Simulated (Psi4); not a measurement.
**GeH2F (SMILES [F][GeH2]): UPBE/cc-pVTZ (sweep point 4)**

What is the vertical electron affinity of GeH2F at UPBE/cc-pVTZ (sweep point 4)? 

The calculation is run with Psi4 1.11.

4 further runs of the same task are left out: 4 set aside as unsound or not needed.

### Step 1. The molecule

GeH2F has 4 atoms, charge 0, and is taken as a doublet. SMILES: `[F][GeH2]`. The coordinates come from a PBE0-D4/def2-TZVP relaxation.

Bond lengths: F1–Ge2 1.745 Å, Ge2–H3 1.549 Å, Ge2–H4 1.549 Å. Angles: F1–Ge2–H3 105.4°, F1–Ge2–H4 105.4°, H3–Ge2–H4 113.3°.

### Step 2. A single-point energy at UPBE/cc-pVTZ (sweep point 4)

input.dat

```
memory 1600 mb

molecule {
  0 2
  F      0.138200    -0.585400     1.442000
  Ge     0.305700    -0.223200    -0.257100
  H     -1.078800    -0.527800    -0.882000
  H      0.690400     1.276000    -0.323100
  symmetry c1
}

set basis cc-pVTZ
set reference uks
set puream true
set scf_type pk
set dft_radial_points 50
set dft_spherical_points 194
set maxiter 150

E, wfn = energy('pbe', return_wfn=True)
print_variables()
```

Command:

```console
$ psi4 -i input.dat -o output.dat -n 1
```

output.dat:

```text
[...]
  Running in c1 symmetry.
[...]
  Nuclear repulsion =  113.015982835607062
[...]
  Multiplicity = 2
[...]
  Nalpha       = 22
  Nbeta        = 21
[...]
    Number of basis functions: 101
[...]
   @UKS iter   1: -2176.42716840928961   -1.94465e+00   2.16316e-02 DIIS/ADIIS
[...]
   @UKS iter   9: -2177.69244093912585   -5.34201e-08   4.37635e-07 DIIS
[...]
   @S^2 Observed:                7.513096702E-01
[...]
    Orbital Energies [Eh]
    ---------------------
    Alpha Occupied:
       1A   -397.098710     2A    -49.206112     3A    -43.820616
       4A    -43.819651     5A    -43.818669     6A    -24.232499
       7A     -6.004938     8A     -4.221624     9A     -4.220037
      10A     -4.216244    11A     -1.142613    12A     -1.127754
      13A     -1.125625    14A     -1.124103    15A     -1.124021
      16A     -1.036430    17A     -0.513273    18A     -0.380501
      19A     -0.366855    20A     -0.351954    21A     -0.305663
      22A     -0.202976
    Alpha Virtual:
      23A     -0.044600    24A      0.005835    25A      0.027072
[...]
  @UKS Final Energy: -2177.69244093912585
   => Energetics <=
    Nuclear Repulsion Energy =            113.0159828356070619
    One-Electron Energy =               -3259.8564512151961026
    Two-Electron Energy =                1058.9377732042230491
    DFT Exchange-Correlation Energy =     -89.7897457637599672
    Empirical Dispersion Energy =           0.0000000000000000
    VV10 Nonlocal Energy =                  0.0000000000000000
    Total Energy =                      -2177.6924409391258450
[...]
 Multipole Moments:
 ------------------------------------------------------------------------------------
     Multipole            Electronic (a.u.)      Nuclear  (a.u.)        Total (a.u.)
 ------------------------------------------------------------------------------------
 L = 1.  Multiply by 2.5417464519 to convert [e a0] to [Debye]
 Dipole X            :          1.1949644           -1.1518731            0.0430913
 Dipole Y            :         -0.7894747            0.9567052            0.1672305
 Dipole Z            :         -1.2341107            0.5581968           -0.6759138
 Magnitude           :                                                    0.6976263
[...]
```

It took 15 s on 1 thread of Intel Xeon Platinum 8488C (Sapphire Rapids), shared host; peak memory 1.3 GiB.

### Step 3. The singlet anion at the same level

calc.dat

```
memory 1600 mb

molecule mol {
  -1 1
  F      0.138200    -0.585400     1.442000
  Ge     0.305700    -0.223200    -0.257100
  H     -1.078800    -0.527800    -0.882000
  H      0.690400     1.276000    -0.323100
  symmetry c1
}

set {
  basis                cc-pVTZ
  puream               true
  scf_type             pk
  dft_radial_points    50
  dft_spherical_points 194
}

result = energy('pbe')
print_variables()
```

Command:

```console
$ psi4 -n 1 calc.dat calc.out
```

calc.out:

```text
[...]
  Running in c1 symmetry.
[...]
  Nuclear repulsion =  113.015982835607062
[...]
  Multiplicity = 1
[...]
  Nalpha       = 22
  Nbeta        = 22
[...]
    Number of basis functions: 101
[...]
   @RKS iter   1: -2176.13701271285163   -1.65450e+00   2.30136e-02 ADIIS/DIIS
[...]
   @RKS iter   9: -2177.73014631873548   -8.92610e-08   6.07849e-07 DIIS
[...]
    Orbital Energies [Eh]
    ---------------------
    Doubly Occupied:
       1A   -396.814824     2A    -48.924006     3A    -43.537874
       4A    -43.537135     5A    -43.536577     6A    -23.988336
       7A     -5.722245     8A     -3.939525     9A     -3.936065
      10A     -3.933233    11A     -0.870009    12A     -0.845508
      13A     -0.842229    14A     -0.840000    15A     -0.839562
      16A     -0.789693    17A     -0.256422    18A     -0.138655
      19A     -0.130444    20A     -0.113676    21A     -0.064362
      22A      0.075693
[...]
  @RKS Final Energy: -2177.73014631873548
   => Energetics <=
    Nuclear Repulsion Energy =            113.0159828356070619
    One-Electron Energy =               -3271.3577468281982874
    Two-Electron Energy =                1070.6422190289272294
    DFT Exchange-Correlation Energy =     -90.0306013550717523
    Empirical Dispersion Energy =           0.0000000000000000
    VV10 Nonlocal Energy =                  0.0000000000000000
    Total Energy =                      -2177.7301463187354784
[...]
 Multipole Moments:
 ------------------------------------------------------------------------------------
     Multipole            Electronic (a.u.)      Nuclear  (a.u.)        Total (a.u.)
 ------------------------------------------------------------------------------------
 L = 1.  Multiply by 2.5417464519 to convert [e a0] to [Debye]
 Dipole X            :          0.9080528           -1.1518731           -0.2438204
 Dipole Y            :         -0.7755304            0.9567052            0.1811748
 Dipole Z            :         -0.3708181            0.5581968            0.1873787
 Magnitude           :                                                    0.3569082
[...]
```

Run time: 14 s. Hardware: 1 thread of Intel Xeon Platinum 8488C (Sapphire Rapids), shared host; peak memory 1.3 GiB.

### Step 4. Results

At UPBE/cc-pVTZ (sweep point 4):

| quantity | value |
| --- | --- |
| doublet GeH2F: total energy | -2177.69244 Eh |
| doublet GeH2F: dipole moment | 1.77 D |
| doublet GeH2F: HOMO energy (highest over α and β) | -5.52 eV |
| doublet GeH2F: LUMO energy (lowest over α and β) | -4.12 eV |
| doublet GeH2F: ⟨S²⟩ | 0.751 |
| singlet anion: total energy | -2177.73015 Eh |
| singlet anion: HOMO energy | 2.06 eV |
| singlet anion: LUMO energy | 4.93 eV |
| singlet anion: HOMO–LUMO gap (to an unbound level, set by the basis) | 2.87 eV |
| vertical electron affinity (to the singlet anion) | 1.026 eV |

In words: At fixed nuclei the extra electron is bound by 1.03 eV (24 kcal/mol). The basis has no diffuse functions, so the error can be as large as this value. The HOMO (singlet anion) lies at positive energy, 2.06 eV, as semi-local functionals often give for anions; only total energies tell whether the electron is bound.
